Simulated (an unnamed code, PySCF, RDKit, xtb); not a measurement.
# ZrBrCl3: ranking a sample of isomers, part 2 of 2

A sample of isomers of ZrBrCl3 is drawn. Aim: find which of them has the lowest free energy at 298.15 K, then its properties. The sample is small against all isomers, and the most stable one of this formula need not be in it.

xtb, the unnamed code and PySCF; isolated molecules. Earlier steps stand in the parts before.

**14. Electronic excitations (TD-CAM-B3LYP/def2-SVPD)**

An in-house driver calls PySCF's response routines at TD-CAM-B3LYP/def2-SVPD; it has no typed input.

The log of the run:

```text
coarse grid: 34488 points
cycle   1  E = -4001.2552014465  dE = -6.818e+00  |g| = 9.866e-01  |ddm| = 4.388e+00
cycle   2  E = -4001.1290139762  dE =  1.262e-01  |g| = 1.112e+00  |ddm| = 2.656e+00
cycle   3  E = -4001.5214321676  dE = -3.924e-01  |g| = 1.094e-01  |ddm| = 1.472e+00
cycle   4  E = -4001.5241138112  dE = -2.682e-03  |g| = 3.559e-02  |ddm| = 1.944e-01
cycle   5  E = -4001.5244320856  dE = -3.183e-04  |g| = 1.220e-02  |ddm| = 5.945e-02
cycle   6  E = -4001.5244665256  dE = -3.444e-05  |g| = 3.293e-03  |ddm| = 1.682e-02
cycle   7  E = -4001.5244698606  dE = -3.335e-06  |g| = 7.381e-04  |ddm| = 3.829e-03
final grid: 62720 points
cycle   8  E = -4001.5245440947  dE = -3.111e-07  |g| = 6.997e-04  |ddm| = 2.434e-03
cycle   9  E = -4001.5245439356  dE =  1.591e-07  |g| = 1.085e-03  |ddm| = 2.000e-03
cycle  10  E = -4001.5245442685  dE = -3.329e-07  |g| = 6.856e-05  |ddm| = 1.256e-03
cycle  11  E = -4001.5245442726  dE = -4.053e-09  |g| = 3.881e-05  |ddm| = 1.681e-04
cycle  12  E = -4001.5245442736  dE = -1.050e-09  |g| = 9.803e-06  |ddm| = 1.135e-04
cycle  13  E = -4001.5245442737  dE = -1.910e-11  |g| = 1.533e-06  |ddm| = 1.429e-05
converged SCF energy = -4001.5245442737

Static polarisability (au): isotropic 103.297, principal 100.209 100.213 109.470

Singlet excitations
state   eV       nm        f      main configurations
  1   5.2512    236.1   0.00000   H->L 0.48, H-1->L+1 0.48
  2   5.3454    231.9   0.00549   H-1->L 0.46, H->L+1 0.46
  3   5.3454    231.9   0.00548   H-1->L+1 0.47, H->L 0.46
  4   5.7288    216.4   0.07807   H->L+1 0.42, H-1->L 0.42
  5   5.8252    212.8   0.00901   H-2->L 0.82
  6   5.8254    212.8   0.00901   H-2->L+1 0.82
  7   6.0336    205.5   0.00000   H->L+4 0.23, H-1->L+3 0.23, H-4->L 0.18
  8   6.0847    203.8   0.00106   H-5->L 0.14, H->L+2 0.14, H-1->L+2 0.12

Triplet excitations (Tamm-Dancoff, eV): 4.9837 5.0982 5.0982
```

The roots found:

| excited state | energy (eV) | strength |
| --- | --- | --- |
| 1 | 5.251 | 0.0000 |
| 2 | 5.345 | 0.0055 |
| 3 | 5.345 | 0.0055 |
| 4 | 5.729 | 0.0781 |
| 5 | 5.825 | 0.0090 |
| 6 | 5.825 | 0.0090 |
| 7 | 6.034 | 0.0000 |
| 8 | 6.085 | 0.0011 |

**15. The cation at the same geometry (PBE0/def2-TZVPD)**

input.yaml

```yaml
crystal:
  periodic: [false, false, false]
  atoms:
    - {symbol: Br, position_ang: [0.972313, 2.763049, 0.094559]}
    - {symbol: Cl, position_ang: [-2.143178, 1.540777, 2.115765]}
    - {symbol: Cl, position_ang: [-1.811977, 0.550957, -1.530286]}
    - {symbol: Cl, position_ang: [-2.619602, 4.139404, -0.605134]}
    - {symbol: Zr, position_ang: [-1.440973, 2.239814, 0.017367]}
basis:
  gaussian:
    orbitals: def2-TZVPD
total_charge: 1
magnetization:
  spin_polarized: true
  initial_magnetization: 1
hamiltonian:
  xc: pbe0
```

Command:

```sh
$ dft run input.yaml --threads 2 --pin off --max-ram 5220MiB --events-out events.jsonl --progress --plain --runs-dir runs
```

The log of the run:

```text
Warning: RAYON_NUM_THREADS=2 ignored (pool sized by the plan → 2); use --threads N
[... 2 set-up lines as earlier in the session ...]
  parameter a = 0.25
  parameter kappa = 0.804
  parameter beta = 0.06672455060314922
  exchange = (1 - a)*pbe_x(kappa = kappa, mu = beta*pi^2/3) + a*exact_x
  correlation = pbe_c(beta = beta)
1795 factors; their error is unknown
mean field evaluation 1: about -108868.6498 eV, gradient 2.7e1 eV
mean field evaluation 2: about -108856.3587 eV, gradient 5.4e1 eV
mean field evaluation 4: about -108872.4492 eV, gradient 4.0e0 eV
mean field evaluation 8: about -108872.5700 eV, gradient 4.5e-1 eV
mean field evaluation 16: about -108872.9921 eV, gradient 1.2e-2 eV
mean field evaluation 32: about -108872.9887 eV, gradient 7.1e-1 eV
mean field evaluation 64: about -108872.9922 eV, gradient 2.0e-3 eV
mean field evaluation 96: about -108871.0932 eV, gradient 1.4e1 eV
```

Run time: 5 min. Hardware: 2 threads of Arm Neoverse V2, shared host.

The run was cut off at its time limit.

**16. The anion at the same geometry (PBE0/def2-TZVPD)**

input.yaml, as its differences from that of step 15:

```diff
@@ -11,3 +11,3 @@
     orbitals: def2-TZVPD
-total_charge: 1
+total_charge: -1
 magnetization:
@@ -16,2 +16,4 @@
 hamiltonian:
-  xc: pbe0
+  xc: {name: PBE0}
+scf:
+  lower_state_search: off
```

Command:

```sh
$ dft run input.yaml --threads 2 --pin off --max-ram 5220MiB --events-out events.jsonl --progress --plain --runs-dir runs
```

The log of the run (excerpt; [...] marks lines left out):

```text
Warning: RAYON_NUM_THREADS=2 ignored (pool sized by the plan → 2); use --threads N
[... 2 set-up lines as earlier in the session ...]
[...]
1795 factors; their error is unknown
[...]
mean field -108885.32101550 eV, -4001.4617421984 hartree, gradient 1.9e-6 eV, S^2 0.752515; 0 other end points of the search recorded, 0 dependent functions left out
reference -108885.32106737 eV, -4001.4617441044 hartree; 50, 49 occupied and 185, 186 virtual orbitals, 1795 factors
Total energy: -108885.32106737 eV, -4001.4617441044 hartree
Checks for a lower state left out: stability, starts, cluster_reference, orbital_swaps, neighbouring_geometries, increment
```

It took 39 s on 2 threads of Arm Neoverse V2, shared host; peak memory 1.4 GiB.

Parent less the species with the added electron: 1.20 eV.

**17. The triplet at the same geometry (PBE0/def2-TZVPD)**

input.yaml, as its differences from that of step 16:

```diff
@@ -9,11 +9,4 @@
 basis:
-  gaussian:
-    orbitals: def2-TZVPD
-total_charge: -1
-magnetization:
-  spin_polarized: true
-  initial_magnetization: 1
-hamiltonian:
-  xc: {name: PBE0}
-scf:
-  lower_state_search: off
+  gaussian: {orbitals: def2-TZVPD}
+magnetization: {spin_polarized: true, initial_magnetization: 2}
+hamiltonian: {xc: {name: PBE0}}
```

Command:

```sh
$ dft run input.yaml --threads 2 --pin off --max-ram 5220MiB --events-out events.jsonl --progress --plain --runs-dir runs
```

The log of the run:

```text
Warning: RAYON_NUM_THREADS=2 ignored (pool sized by the plan → 2); use --threads N
[... 7 set-up lines as earlier in the session ...]
1795 factors; their error is unknown
mean field evaluation 1: about -108876.0947 eV, gradient 2.1e1 eV
mean field evaluation 2: about -108870.0741 eV, gradient 3.8e1 eV
mean field evaluation 4: about -108878.5774 eV, gradient 2.6e0 eV
mean field evaluation 8: about -108878.6484 eV, gradient 3.4e-1 eV
mean field evaluation 16: about -108879.0708 eV, gradient 3.5e-2 eV
mean field evaluation 32: about -108879.1826 eV, gradient 1.3e-1 eV
mean field evaluation 64: about -108879.1216 eV, gradient 9.9e-1 eV
mean field evaluation 96: about -108879.0712 eV, gradient 2.2e-6 eV
mean field evaluation 128: about -108879.0712 eV, gradient 1.1e-5 eV
```

Wall time 5 min (2 threads of Arm Neoverse V2, shared host).

The run was cut off at its time limit.

**18. Results**

The summary covers parts 1 to 2.

| quantity | value |
| --- | --- |
| lowest structure found | [Cl][Zr]([Cl])([Cl])[Br], singlet |
| next finalist | [Cl][Zr]([Cl])([Cl])[Br], triplet, 85.8 kcal/mol higher in G |
| share at equilibrium, among the finalists | 100.0 % |
| funnel | 8 starts, 1 minima at GFN2-xTB, 2 screening runs, 2 relaxed, 2 ranked |
| dipole moment (PBE0/def2-TZVPD) | 0.13 D |
| HOMO energy (PBE0/def2-TZVPD) | -9.25 eV |
| LUMO energy (PBE0/def2-TZVPD) | -2.80 eV |
| HOMO–LUMO gap (PBE0/def2-TZVPD) | 6.46 eV |
| lowest excitation (TD-CAM-B3LYP/def2-SVPD) | 5.25 eV (f = 0.000) |
| lowest triplet excitation, same level, Tamm-Dancoff | 4.98 eV |
| vertical electron affinity | 1.20 eV |

**Reading.** `[Cl][Zr]([Cl])([Cl])[Br]` comes out lowest. Spin-orbit coupling, which matters for elements this heavy, is left out. The search is not exhaustive (a finite list of starts, one conformer a finalist), so a lower isomer can't be ruled out. Only 1 drawn pattern was tried, so whole families of isomers are missing, and the result ranks this sample alone.
